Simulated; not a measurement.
# BaC8: from a guess to a relaxed structure, part 3 of 4

Where does this trial cell of BaC8 go when cell and atoms are let free?

DFT PBE, scalar-relativistic, plane waves, PAW.

### 6 Relaxation on the finer mesh

The end of the coarse run is made exact in the group found at a tolerance of 0.06 Å and reduced to its primitive cell.

The input, input.yaml:

```yaml
crystal:
  lattice:
    - [4.3390037811, 0.0, 0.0]
    - [-2.1695018905, 3.7576875015, 0.0]
    - [0.0, 0.0, 5.5349038315]
  atoms:
    - { symbol: Ba, position: [0.0, 0.0, 0.0] }
    - { symbol: C, position: [0.6618790097, 0.0, 0.5] }
    - { symbol: C, position: [0.0, 0.6618790097, 0.5] }
    - { symbol: C, position: [0.3381209903, 0.3381209903, 0.5] }
    - { symbol: C, position: [0.3333333333, 0.6666666667, 0.3496883986] }
    - { symbol: C, position: [0.3333333333, 0.6666666667, 0.6503116014] }
    - { symbol: C, position: [0.6666666667, 0.3333333333, 0.6503116014] }
    - { symbol: C, position: [0.6666666667, 0.3333333333, 0.3496883986] }
    - { symbol: C, position: [0.0, 0.0, 0.5] }
basis:
  ecutwfc: 420
kpoints:
  mp_grid: { grid: [12, 12, 8] }
hamiltonian:
  xc: pbe
scf:
  occupations: { method: gaussian, width: 0.1 }
output:
  forces: true
  stress: true
  eigenvalues: true
  write_density: true
  write_potential: true
  elf: true
  volumetric_format: npy
relax:
  adjacent_minimum: "off"
  f_tol: 0.01
  max_steps: 80
  cell: { stress_tol: 0.05 }
```

Command:

```
$ dft run input.yaml --threads 1 --pin off --max-ram 2560MiB --backend cpu --events-out ev --progress --plain --runs-dir out
```

The log of the run:

```text
Warning: RAYON_NUM_THREADS=1 ignored (pool sized by the plan → 1); use --threads N
[... 9 set-up lines as earlier in the session ...]
Crystal: 9 atoms, lattice volume = 90.245 Å³
Basis set: ecut = 420 eV, 1765 PW (Γ), exchange–correlation on 60×60×80 points (8 copies of the dense FFT grid, shifted against one another)
Bands: 30, of which v1, the nominal top of the filled ones, is band 21 counted from 1 (20 counted from 0)
[... 1 set-up line as earlier in the session ...]
Space group: P-62m (ITA 189), of the structure as read, at distance tolerance 4.5e-5 Å
k-points: 95 of 1152 (time reversal used)
[... 8 set-up lines as earlier in the session ...]
SCF iter   1: F=—  HF=-7945.516254 eV  |F-HF|=—  |Δ(HF+E_count)|=         —  Δρ=1.49e-2  dr2=3.06e-1  ethr=1.77e-3  ⟨swp⟩=8.8  Hψ=16763  notcnv=0  defer=41
preconditioner: auto → Kerker (q_TF=auto, 2.402 Å⁻¹)  [metal: Δε(μ)=0.021 eV  Ē_g=13.541 eV  σ=0.100 eV  W_gap=0.12  n_scr=22 (ndim 8)  ℏωp=24.7 eV  f_vac=0.000  D(μ)=2.47/eV (n_scr^D=20)]
SCF iter   2: F=—  HF=-7945.451909 eV  |F-HF|=—  |Δ(HF+E_count)|=   6.43e-2  Δρ=6.46e-3  dr2=6.66e-2  ethr=7.30e-4  ⟨swp⟩=2.7  Hψ=5133  notcnv=0  defer=279
SCF iter   3: F=—  HF=-7945.436287 eV  |F-HF|=—  |Δ(HF+E_count)|=   1.56e-2  Δρ=2.37e-3  dr2=1.13e-2  ethr=1.59e-4  ⟨swp⟩=2.6  Hψ=4242  notcnv=0  defer=279
SCF iter   4: F=—  HF=-7945.433564 eV  |F-HF|=—  |Δ(HF+E_count)|=   2.72e-3  Δρ=6.59e-4  dr2=1.14e-3  ethr=2.68e-5  ⟨swp⟩=2.9  Hψ=4551  notcnv=0  defer=279
SCF iter   5: F=—  HF=-7945.433444 eV  |F-HF|=—  |Δ(HF+E_count)|=   1.20e-4  Δρ=3.14e-4  dr2=1.57e-4  ethr=2.72e-6  ⟨swp⟩=2.5  Hψ=4188  notcnv=0  defer=279
SCF iter   6: F=—  HF=-7945.433440 eV  |F-HF|=—  |Δ(HF+E_count)|=   4.39e-6  Δρ=9.79e-5  dr2=1.50e-5  ethr=3.74e-7  ⟨swp⟩=2.0  Hψ=4273  notcnv=0  defer=279
SCF iter   7: F=—  HF=-7945.433458 eV  |F-HF|=—  |Δ(HF+E_count)|=   1.79e-5  Δρ=2.86e-5  dr2=5.51e-7  ethr=3.58e-8  ⟨swp⟩=2.0  Hψ=4396  notcnv=0  defer=315
SCF iter   8: F=-7945.433458 eV  HF=-7945.433458 eV  |F-HF|=1.68e-9  |Δ(HF+E_count)|=   2.89e-7  Δρ=6.02e-6  dr2=5.17e-8  ethr=2.38e-10  ⟨swp⟩=16.6  Hψ=24349  notcnv=0
SCF 1 converged in 8 iterations: F = -7945.433458 eV  dr2 = 5.17e-8
relax step   1: F+E_penalty+E_count = -7945.43345818 eV  Δ(F+E_penalty+E_count) = +0.000e0 eV  max|allowed force component| = 1.010e-2 eV/Å  Δτ_max = 0.0000 Å  P = -0.481 GPa  Ω = 90.245 Å³  (8 SCF iters, dr2 threshold 1.00e-7 eV, accepted)
Crystal: 9 atoms, lattice volume = 89.283 Å³
[... 2 set-up lines as earlier in the session ...]
iter 1 solved again at ethr=1.03e-5 eV; its pass at ethr=3.10e-3 eV (dr2=4.32e-3 eV) is discarded
SCF iter   1: F=—  HF=-7945.435759 eV  |F-HF|=—  |Δ(HF+E_count)|=         —  Δρ=1.77e-3  dr2=4.48e-3  ethr=1.03e-5  ⟨swp⟩=1.8  Hψ=15845  notcnv=0
preconditioner: auto → Kerker (q_TF=auto, 2.406 Å⁻¹)  [metal: Δε(μ)=0.008 eV  Ē_g=13.525 eV  σ=0.100 eV  W_gap=0.05  n_scr=22 (ndim 8)  ℏωp=24.9 eV  f_vac=0.000  D(μ)=2.76/eV (n_scr^D=22)]
SCF iter   2: F=—  HF=-7945.434894 eV  |F-HF|=—  |Δ(HF+E_count)|=   8.65e-4  Δρ=7.47e-4  dr2=9.43e-4  ethr=1.03e-5  ⟨swp⟩=2.1  Hψ=3788  notcnv=0
SCF iter   3: F=—  HF=-7945.434684 eV  |F-HF|=—  |Δ(HF+E_count)|=   2.10e-4  Δρ=2.62e-4  dr2=1.66e-4  ethr=2.24e-6  ⟨swp⟩=2.5  Hψ=3990  notcnv=0
SCF iter   4: F=—  HF=-7945.434648 eV  |F-HF|=—  |Δ(HF+E_count)|=   3.65e-5  Δρ=9.21e-5  dr2=1.24e-5  ethr=3.96e-7  ⟨swp⟩=2.2  Hψ=4177  notcnv=0
SCF iter   5: F=—  HF=-7945.434645 eV  |F-HF|=—  |Δ(HF+E_count)|=   2.28e-6  Δρ=3.43e-5  dr2=1.53e-6  ethr=2.96e-8  ⟨swp⟩=2.0  Hψ=4478  notcnv=0
SCF iter   6: F=-7945.434645 eV  HF=-7945.434645 eV  |F-HF|=2.09e-8  |Δ(HF+E_count)|=   2.77e-7  Δρ=1.00e-5  dr2=8.97e-8  ethr=2.06e-9  ⟨swp⟩=13.2  Hψ=23683  notcnv=0
SCF 2 converged in 6 iterations: F = -7945.434645 eV  dr2 = 8.97e-8
  Residual-converged pass: ⟨swp⟩=1.0  Hψ=3233  notcnv=0  max |occ|·‖R‖ = 7.0e-9 eV (tolerance 1.0e-8 eV)  dr2=8.97e-8  dr2_onsite=7.49e-10  max |Δocc| = 5.0e-11
relax step   2: F+E_penalty+E_count = -7945.43464511 eV  Δ(F+E_penalty+E_count) = -1.187e-3 eV  max|allowed force component| = 4.524e-2 eV/Å  Δτ_max = 0.0083 Å  P = +0.382 GPa  Ω = 89.283 Å³  energy of the carried Pulay correction = +3.229e-3 eV  (6 SCF iters, dr2 threshold 8.66e-7 eV, rejected (line search))
Crystal: 9 atoms, lattice volume = 89.899 Å³
iter 1 solved again at ethr=5.92e-6 eV; its pass at ethr=3.10e-3 eV (dr2=2.49e-3 eV) is discarded
SCF iter   1: F=—  HF=-7945.435807 eV  |F-HF|=—  |Δ(HF+E_count)|=         —  Δρ=1.24e-3  dr2=2.22e-3  ethr=5.92e-6  ⟨swp⟩=2.0  Hψ=15441  notcnv=0
preconditioner: auto → Kerker (q_TF=auto, 2.403 Å⁻¹)  [metal: Δε(μ)=0.024 eV  Ē_g=13.501 eV  σ=0.100 eV  W_gap=0.13  n_scr=22 (ndim 8)  ℏωp=24.8 eV  f_vac=0.000  D(μ)=2.86/eV (n_scr^D=22)]
SCF iter   2: F=—  HF=-7945.435382 eV  |F-HF|=—  |Δ(HF+E_count)|=   4.26e-4  Δρ=5.36e-4  dr2=5.04e-4  ethr=5.28e-6  ⟨swp⟩=2.4  Hψ=4069  notcnv=0
SCF iter   3: F=—  HF=-7945.435270 eV  |F-HF|=—  |Δ(HF+E_count)|=   1.12e-4  Δρ=1.72e-4  dr2=7.21e-5  ethr=1.20e-6  ⟨swp⟩=2.8  Hψ=4103  notcnv=0
SCF iter   4: F=—  HF=-7945.435262 eV  |F-HF|=—  |Δ(HF+E_count)|=   8.35e-6  Δρ=5.04e-5  dr2=4.10e-6  ethr=1.72e-7  ⟨swp⟩=2.5  Hψ=4342  notcnv=0
SCF iter   5: F=—  HF=-7945.435262 eV  |F-HF|=—  |Δ(HF+E_count)|=   2.92e-7  Δρ=2.02e-5  dr2=3.66e-7  ethr=9.76e-9  ⟨swp⟩=2.0  Hψ=4402  notcnv=0
SCF iter   6: F=—  HF=-7945.435262 eV  |F-HF|=—  |Δ(HF+E_count)|=   6.04e-8  Δρ=5.75e-6  dr2=2.98e-8  ethr=8.71e-10  ⟨swp⟩=2.0  Hψ=4626  notcnv=0
SCF iter   7: F=—  HF=-7945.435262 eV  |F-HF|=—  |Δ(HF+E_count)|=   6.38e-9  Δρ=1.26e-6  dr2=1.50e-9  ethr=7.09e-11  ⟨swp⟩=2.0  Hψ=4852  notcnv=0
SCF iter   8: F=-7945.435262 eV  HF=-7945.435262 eV  |F-HF|=5.18e-11  |Δ(HF+E_count)|=  4.81e-10  Δρ=2.29e-7  dr2=3.96e-11  ethr=1.00e-12  ⟨swp⟩=6.1  Hψ=16362  notcnv=0
SCF 3 converged in 8 iterations: F = -7945.435262 eV  dr2 = 3.96e-11
relax step   3: F+E_penalty+E_count = -7945.43526187 eV  Δ(F+E_penalty+E_count) = -1.804e-3 eV  max|allowed force component| = 1.123e-2 eV/Å  Δτ_max = 0.0025 Å  P = -0.092 GPa  Ω = 89.899 Å³  energy of the carried Pulay correction = +1.157e-3 eV  (8 SCF iters, accepted)
Crystal: 9 atoms, lattice volume = 89.841 Å³
iter 1 solved again at ethr=5.10e-7 eV; its pass at ethr=3.10e-3 eV (dr2=2.14e-4 eV) is discarded
SCF iter   1: F=—  HF=-7945.435329 eV  |F-HF|=—  |Δ(HF+E_count)|=         —  Δρ=5.10e-4  dr2=2.02e-4  ethr=5.10e-7  ⟨swp⟩=2.0  Hψ=14063  notcnv=0
preconditioner: auto → Kerker (q_TF=auto, 2.404 Å⁻¹)  [metal: Δε(μ)=0.024 eV  Ē_g=13.512 eV  σ=0.100 eV  W_gap=0.13  n_scr=22 (ndim 8)  ℏωp=24.8 eV  f_vac=0.000  D(μ)=2.83/eV (n_scr^D=22)]
SCF iter   2: F=—  HF=-7945.435277 eV  |F-HF|=—  |Δ(HF+E_count)|=   5.27e-5  Δρ=2.07e-4  dr2=2.92e-5  ethr=4.81e-7  ⟨swp⟩=2.3  Hψ=4240  notcnv=0
SCF iter   3: F=—  HF=-7945.435276 eV  |F-HF|=—  |Δ(HF+E_count)|=   4.51e-7  Δρ=5.76e-5  dr2=2.66e-6  ethr=6.94e-8  ⟨swp⟩=2.4  Hψ=4617  notcnv=0
SCF iter   4: F=—  HF=-7945.435274 eV  |F-HF|=—  |Δ(HF+E_count)|=   2.16e-6  Δρ=1.20e-5  dr2=1.62e-7  ethr=6.33e-9  ⟨swp⟩=2.6  Hψ=4744  notcnv=0
SCF iter   5: F=—  HF=-7945.435274 eV  |F-HF|=—  |Δ(HF+E_count)|=   3.42e-8  Δρ=4.89e-6  dr2=3.74e-8  ethr=5.79e-11  ⟨swp⟩=10.4  Hψ=18825  notcnv=0
SCF iter   6: F=-7945.435274 eV  HF=-7945.435274 eV  |F-HF|=5.78e-10  |Δ(HF+E_count)|=   4.33e-9  Δρ=1.54e-6  dr2=5.05e-9  ethr=5.79e-11  ⟨swp⟩=8.1  Hψ=15812  notcnv=0
SCF 4 converged in 6 iterations: F = -7945.435274 eV  dr2 = 5.05e-9
relax step   4: F+E_penalty+E_count = -7945.43527422 eV  Δ(F+E_penalty+E_count) = -1.235e-5 eV  max|allowed force component| = 5.808e-2 eV/Å  Δτ_max = 0.0017 Å  P = +0.136 GPa  Ω = 89.841 Å³  energy of the carried Pulay correction = +1.353e-3 eV  (6 SCF iters, dr2 threshold 2.43e-8 eV, rejected (line search))
Crystal: 9 atoms, lattice volume = 89.862 Å³
iter 1 solved again at ethr=3.85e-7 eV; its pass at ethr=3.10e-3 eV (dr2=1.62e-4 eV) is discarded
SCF iter   1: F=—  HF=-7945.435437 eV  |F-HF|=—  |Δ(HF+E_count)|=         —  Δρ=4.41e-4  dr2=1.52e-4  ethr=3.85e-7  ⟨swp⟩=2.0  Hψ=14090  notcnv=0
preconditioner: auto → Kerker (q_TF=auto, 2.403 Å⁻¹)  [metal: Δε(μ)=0.029 eV  Ē_g=13.501 eV  σ=0.100 eV  W_gap=0.16  n_scr=22 (ndim 8)  ℏωp=24.8 eV  f_vac=0.000  D(μ)=2.82/eV (n_scr^D=22)]
SCF iter   2: F=—  HF=-7945.435397 eV  |F-HF|=—  |Δ(HF+E_count)|=   3.99e-5  Δρ=1.73e-4  dr2=1.99e-5  ethr=3.61e-7  ⟨swp⟩=2.2  Hψ=4318  notcnv=0
SCF iter   3: F=—  HF=-7945.435400 eV  |F-HF|=—  |Δ(HF+E_count)|=   2.88e-6  Δρ=5.19e-5  dr2=2.21e-6  ethr=4.73e-8  ⟨swp⟩=2.3  Hψ=4699  notcnv=0
SCF iter   4: F=—  HF=-7945.435401 eV  |F-HF|=—  |Δ(HF+E_count)|=   8.83e-7  Δρ=1.05e-5  dr2=1.53e-7  ethr=5.26e-9  ⟨swp⟩=2.6  Hψ=4763  notcnv=0
SCF iter   5: F=—  HF=-7945.435401 eV  |F-HF|=—  |Δ(HF+E_count)|=   1.76e-8  Δρ=4.24e-6  dr2=3.16e-8  ethr=3.64e-10  ⟨swp⟩=2.7  Hψ=5004  notcnv=0
SCF iter   6: F=—  HF=-7945.435401 eV  |F-HF|=—  |Δ(HF+E_count)|=   2.50e-9  Δρ=1.54e-6  dr2=5.07e-9  ethr=7.51e-11  ⟨swp⟩=2.1  Hψ=4465  notcnv=0
SCF iter   7: F=—  HF=-7945.435401 eV  |F-HF|=—  |Δ(HF+E_count)|=  5.52e-10  Δρ=6.01e-7  dr2=6.22e-10  ethr=1.21e-11  ⟨swp⟩=2.0  Hψ=4501  notcnv=0
SCF iter   8: F=-7945.435401 eV  HF=-7945.435401 eV  |F-HF|=2.64e-11  |Δ(HF+E_count)|=  1.12e-10  Δρ=1.24e-7  dr2=3.41e-11  ethr=1.00e-12  ⟨swp⟩=7.3  Hψ=13834  notcnv=0
SCF 5 converged in 8 iterations: F = -7945.435401 eV  dr2 = 3.41e-11
relax step   5: F+E_penalty+E_count = -7945.43540083 eV  Δ(F+E_penalty+E_count) = -1.390e-4 eV  max|allowed force component| = 1.094e-3 eV/Å  Δτ_max = 0.0003 Å  P = +0.013 GPa  Ω = 89.862 Å³  energy of the carried Pulay correction = +1.281e-3 eV  (8 SCF iters, accepted)
[... 1 set-up line as earlier in the session ...]
iter 1 solved again at ethr=1.20e-6 eV; its pass at ethr=3.10e-3 eV (dr2=5.03e-4 eV) is discarded
SCF iter   1: F=—  HF=-7945.434121 eV  |F-HF|=—  |Δ(HF+E_count)|=         —  Δρ=2.69e-5  dr2=9.62e-8  ethr=1.20e-6  ⟨swp⟩=3.1  Hψ=23090  notcnv=0
eigensolver tolerance schedule: the retry pair's looser diagonalisation over-reported the residual by 5225.28 of it (diagonalisation noise at an unbounded share of the residual, at the tolerance the schedule requests for it); recorded, not acted on — ethr = c·dr2/N_el stays at c = 1.0e-1
SCF iter   2: F=—  HF=-7945.434133 eV  |F-HF|=—  |Δ(HF+E_count)|=   1.22e-5  Δρ=1.48e-5  dr2=2.91e-8  ethr=2.29e-10  ⟨swp⟩=3.5  Hψ=6075  notcnv=0
SCF iter   3: F=—  HF=-7945.434133 eV  |F-HF|=—  |Δ(HF+E_count)|=   7.66e-8  Δρ=2.12e-6  dr2=3.10e-9  ethr=6.94e-11  ⟨swp⟩=2.0  Hψ=4765  notcnv=0
SCF iter   4: F=—  HF=-7945.434133 eV  |F-HF|=—  |Δ(HF+E_count)|=  3.04e-10  Δρ=7.17e-7  dr2=3.30e-10  ethr=7.38e-12  ⟨swp⟩=2.5  Hψ=4264  notcnv=0
SCF iter   5: F=-7945.434133 eV  HF=-7945.434133 eV  |F-HF|=0.00e0  |Δ(HF+E_count)|=  2.73e-11  Δρ=1.23e-7  dr2=7.19e-12  ethr=1.00e-12  ⟨swp⟩=9.2  Hψ=15749  notcnv=0
SCF 6 converged in 5 iterations: F = -7945.434133 eV  dr2 = 7.19e-12
relax step   6: F+E_penalty+E_count = -7945.43413330 eV  Δ(F+E_penalty+E_count) = +1.268e-3 eV  max|allowed force component| = 1.097e-3 eV/Å  Δτ_max = 0.0000 Å  P = -0.007 GPa  Ω = 89.862 Å³  stress off target by 1.88e-2 GPa  SCF on the basis re-selected at this cell (its energy is not comparable with the rows above)  (5 SCF iters)
basis re-selected at this cell: Δ(F+E_penalty+E_count) = +1.268e-3 eV, ΔP = -0.020 GPa vs the last step (what re-selecting the basis moved, of the pressure what is left beyond the Pulay correction that the steps carried, after the strain that the cell walked since its last selection, with what the two solves' SCF thresholds leave and, on support functions, any second-order correction that the steps lacked; it is no measure of the basis error at this ecutwfc). This SCF's stress stands 1.88e-2 GPa from its target on what of the cell is left free (relax.cell.stress_tol is 5.00e-2 GPa) and its largest allowed force component is 1.10e-3 eV/Å (relax.f_tol is 1.00e-2 eV/Å): within both
SCF converged after 5 iterations
Free energy (F): -7945.434133 eV
Harris-Foulkes:  -7945.434133 eV  (|F-HF|=0.00e0)
Internal energy: -7945.420020 eV  (E = F + TS)
E sigma→0 (E₀):  -7945.427077 eV
Entropy (-TS):   -0.014113 eV (-1.568 meV/atom)
Fermi energy:    11.899710 eV
--- Per-component energies (eV) ---
  E_band       = 34.068123
  E_kinetic    = 880.699021
  E_local      = -1397.198685  (includes V_loc(G=0)·N_el)
  E_nonlocal   = 272.250492
  E_hartree    = 487.883411
  E_xc         = -553.402003
  E_vxc        = -613.511332  (∫ρ·V_xc dr)
  E_paw        = -6015.586320  (= ΣΔE_a)
  E_vpaw       = -83.938217  (= ΣTr[D̂ρ^β])
  E_aug_tail   = 0.000052  (compensation charges beyond the density's cutoff)
  E_ewald      = -1620.065988
  E_smearing   = -0.014113  (= −TS)
  E_closure    = 0.000000  (closes the sum)
  Σ components = -7945.434133   (vs F -7945.434133, Δ=0.00e0)
--- Forces (eV/Å), atoms counted from 1 ---
  atom   1  Ba     0.00000000    -0.00000000     0.00000000
  atom   2  C     -0.00109652     0.00000000     0.00000000
  atom   3  C      0.00054826    -0.00094962    -0.00000000
  atom   4  C      0.00054826     0.00094962     0.00000000
  atom   5  C      0.00000000    -0.00000000     0.00024196
  atom   6  C      0.00000000     0.00000000    -0.00024196
  atom   7  C      0.00000000     0.00000000    -0.00024196
  atom   8  C      0.00000000    -0.00000000     0.00024196
  atom   9  C     -0.00000000     0.00000000     0.00000000
  max |Σ_I F_I| component: 4.41e-16 eV/Å
--- Stress (GPa, compression-positive) ---
       -0.001001      -0.000000      -0.000000
        0.000000      -0.001001      -0.000000
       -0.000000      -0.000000      -0.018849
  P = ⅓ Tr σ = -0.0070 GPa (-0.070 kbar)
--- Band table (eV; the first three rows and the last of 95) ---
  k-point 0: bands = ["-16.4734", "-10.8570", "-5.6758", "-3.0864", "-3.0567", "-2.7939", "-2.7939", "-1.4543", "-1.4543", "0.0500", "0.0500", "0.4632", "5.0759", "5.0759", "5.3964", "5.4384", "7.5896", "7.5896", "8.8071", "8.9164", "10.3959", "10.3959", "13.7835", "13.7835", "14.2157", "14.3952", "16.3880", "16.3880", "17.3463", "17.5105"]
  k-point 1: bands = ["-16.4713", "-10.8705", "-5.6754", "-3.3119", "-2.7802", "-2.7802", "-2.7199", "-1.4629", "-1.4629", "0.0305", "0.0305", "0.3232", "5.0814", "5.0814", "5.4070", "5.5673", "7.5875", "7.5875", "8.6831", "8.8864", "10.4435", "10.4435", "13.6768", "13.9296", "13.9296", "14.8791", "16.2680", "16.2680", "17.4210", "17.4210"]
  k-point 2: bands = ["-16.4661", "-10.9028", "-5.6746", "-3.4566", "-2.7455", "-2.7455", "-2.2601", "-1.4855", "-1.4855", "-0.0467", "-0.0156", "-0.0156", "5.0929", "5.0929", "5.3352", "5.9954", "7.5842", "7.5842", "8.1870", "9.0793", "10.5746", "10.5746", "12.8062", "14.3249", "14.3249", "15.7151", "15.9260", "15.9260", "17.0854", "17.2749"]
  k-point 94: bands = ["-16.4052", "-8.8365", "-8.8365", "-6.8715", "-2.1470", "-2.1470", "-1.2591", "-0.2160", "-0.2160", "0.5880", "1.3711", "1.3711", "2.9734", "4.7787", "4.7787", "5.0810", "7.3643", "7.3643", "9.0538", "9.0538", "9.7903", "13.7861", "13.7861", "13.8147", "14.7242", "14.7242", "15.3097", "16.5103", "16.5103", "16.9865"]
--- Relaxed structure (5 steps of the walk, 3 accepted, 1 SCFs on fresh bases) ---
  F+E_penalty+E_count = -7945.43413330 eV   max|allowed force component| = 1.097e-3 eV/Å   (the final SCF, on the basis selected at the relaxed cell)
  cell:  # Å, volume = 89.8620 Å³
    - [4.336134701959012, -2.8848401983296064e-11, 2.8756496944774937e-19]
    - [-2.168067350954522, 3.7552028061421936, -1.437824847222181e-19]
    - [3.668225545561685e-19, -4.753063735916758e-34, 5.518739412464153]
  atoms:
    - { symbol: Ba, position: [1.3416908302885838e-21, 6.011022803585753e-22, -1.741196042010325e-20] }
    - { symbol: C, position: [0.6618267165053496, 2.292416360679327e-21, 0.5] }
    - { symbol: C, position: [-4.229833478095726e-20, 0.6618267165053496, 0.5] }
    - { symbol: C, position: [0.3381732834946504, 0.3381732834946504, 0.5] }
    - { symbol: C, position: [0.3333333333333334, 0.6666666666666669, 0.34928005180398847] }
    - { symbol: C, position: [0.3333333333333334, 0.6666666666666669, 0.6507199481960116] }
    - { symbol: C, position: [0.6666666666666669, 0.33333333333333337, 0.6507199481960116] }
    - { symbol: C, position: [0.6666666666666669, 0.33333333333333337, 0.34928005180398847] }
    - { symbol: C, position: [1.3416908302886455e-21, 6.01102280358631e-22, 0.5] }
```

It took 3.6 min on 1 thread of Arm Neoverse V1, shared host; peak memory 0.55 GiB.

Step by step:

| step | energy from step 1 (eV/cell) | largest force component (eV/Å) | pressure (GPa) | volume (Å³) |
| --- | --- | --- | --- | --- |
| 1 | 0.0000 | 0.0101 | -0.48 | 90.24 |
| 2 | -0.0012 | 0.0452 | 0.38 | 89.28 |
| 3 | -0.0018 | 0.0112 | -0.09 | 89.90 |
| 4 | -0.0018 | 0.0581 | 0.14 | 89.84 |
| 5 | -0.0019 | 0.0011 | 0.01 | 89.86 |
| 6 | -0.0007 | 0.0011 | -0.01 | 89.86 |

Step 1 is the start. Step 6 repeats the geometry before it on a plane-wave basis chosen anew for that cell, so its energy need not be comparable with the rows above. Steps 2, 4 were tried and not accepted.

|  | before | after | change |
| --- | --- | --- | --- |
| a (Å) | 4.339 | 4.336 | -0.1 % |
| b (Å) | 4.339 | 4.336 | -0.1 % |
| c (Å) | 5.535 | 5.519 | -0.3 % |
| volume (Å³/atom) | 10.03 | 9.98 | -0.4 % |
| shortest distance (Å) | 1.467 | 1.466 | -0.1 % |
| space group (0.01 Å) | P-62m | P-62m | same |

The run keeps the 12 symmetry operations of the start, so it could not have lowered the symmetry.

Density in a lattice plane of the grid's cell (edges 4.34 and 5.52 Å, at 0.000 of the third edge), which holds Ba and C.

Ten even steps from ' ' (0.03 e/Å³) to '@' (1.99 e/Å³):
```
::==****--..              ..--****==
******==::..                ::==****
++++==::..                  ..::==++
::::....                      ....::
....                              ..
....              ........      ....
::::....        ....::::::::....::::
**++--::..      ..::==++++++======++
@@%%++--..      ..--++##%%%%######%%
@@%%**--..      ..--**%%%%@@@@@@@@@@
@@%%++--..      ..--++##%%%%######%%
**++--::..      ..::==++++++======++
::::....        ....::::::::....::::
....              ........      ....
....                              ..
::::....                      ....::
++++==::..                  ..::==++
******==::..                ::==****
::==****--..              ..--****==
  ::++**==..              ..==**++::
```
Columns run along the first of these edges and rows up along the second, over one cell in 18 and 20 even steps from the bottom left corner. Atoms in the plane (fractional): Ba at (0.00, 1.00), C at (0.66, 0.50), C at (0.00, 0.50).

ELF in the same plane.

Ten even steps from ' ' (0.00) to '@' (0.92):
```
  ::**@@@@**::          ::##@@@@**::
**##%%@@%%==..          ..==%%@@%%##
@@@@@@%%++..              ..++##@@@@
##**++--..                  ..--++**
::::..          ........        ..::
==--::..      ......::::::::..::----
%%##**--..    ....--==++++++++++**##
######==::      ::==**##****%%%%%%%%
::==++++::      ::++++--::++@@@@%%==
  ..====::      ::++==..  --@@@@##::
::==++++::      ::++++--::++@@@@%%==
######==::      ::==**##****%%%%%%%%
%%##**--..    ....--==++++++++++**##
==--::..      ......::::::::..::----
::::..          ........        ..::
##**++--..                  ..--++**
@@@@@@%%++..              ..++##@@@@
**##%%@@%%==..          ..==%%@@%%##
  ::**@@@@**::          ::##@@@@**::
    ==%%@@##--          --##@@%%==  
```
Columns run along the first of these edges and rows up along the second, over one cell in 18 and 20 even steps from the bottom left corner. Atoms in the plane (fractional): Ba at (0.00, 1.00), C at (0.66, 0.50), C at (0.00, 0.50).

Both are smooth fields of the valence electrons: close to the nuclei they are not physical.

Maxima of ELF outside the ion cores: 0.93 on the C–C line, 0.7 Å from C.

(Continued in part 4 of 4.)
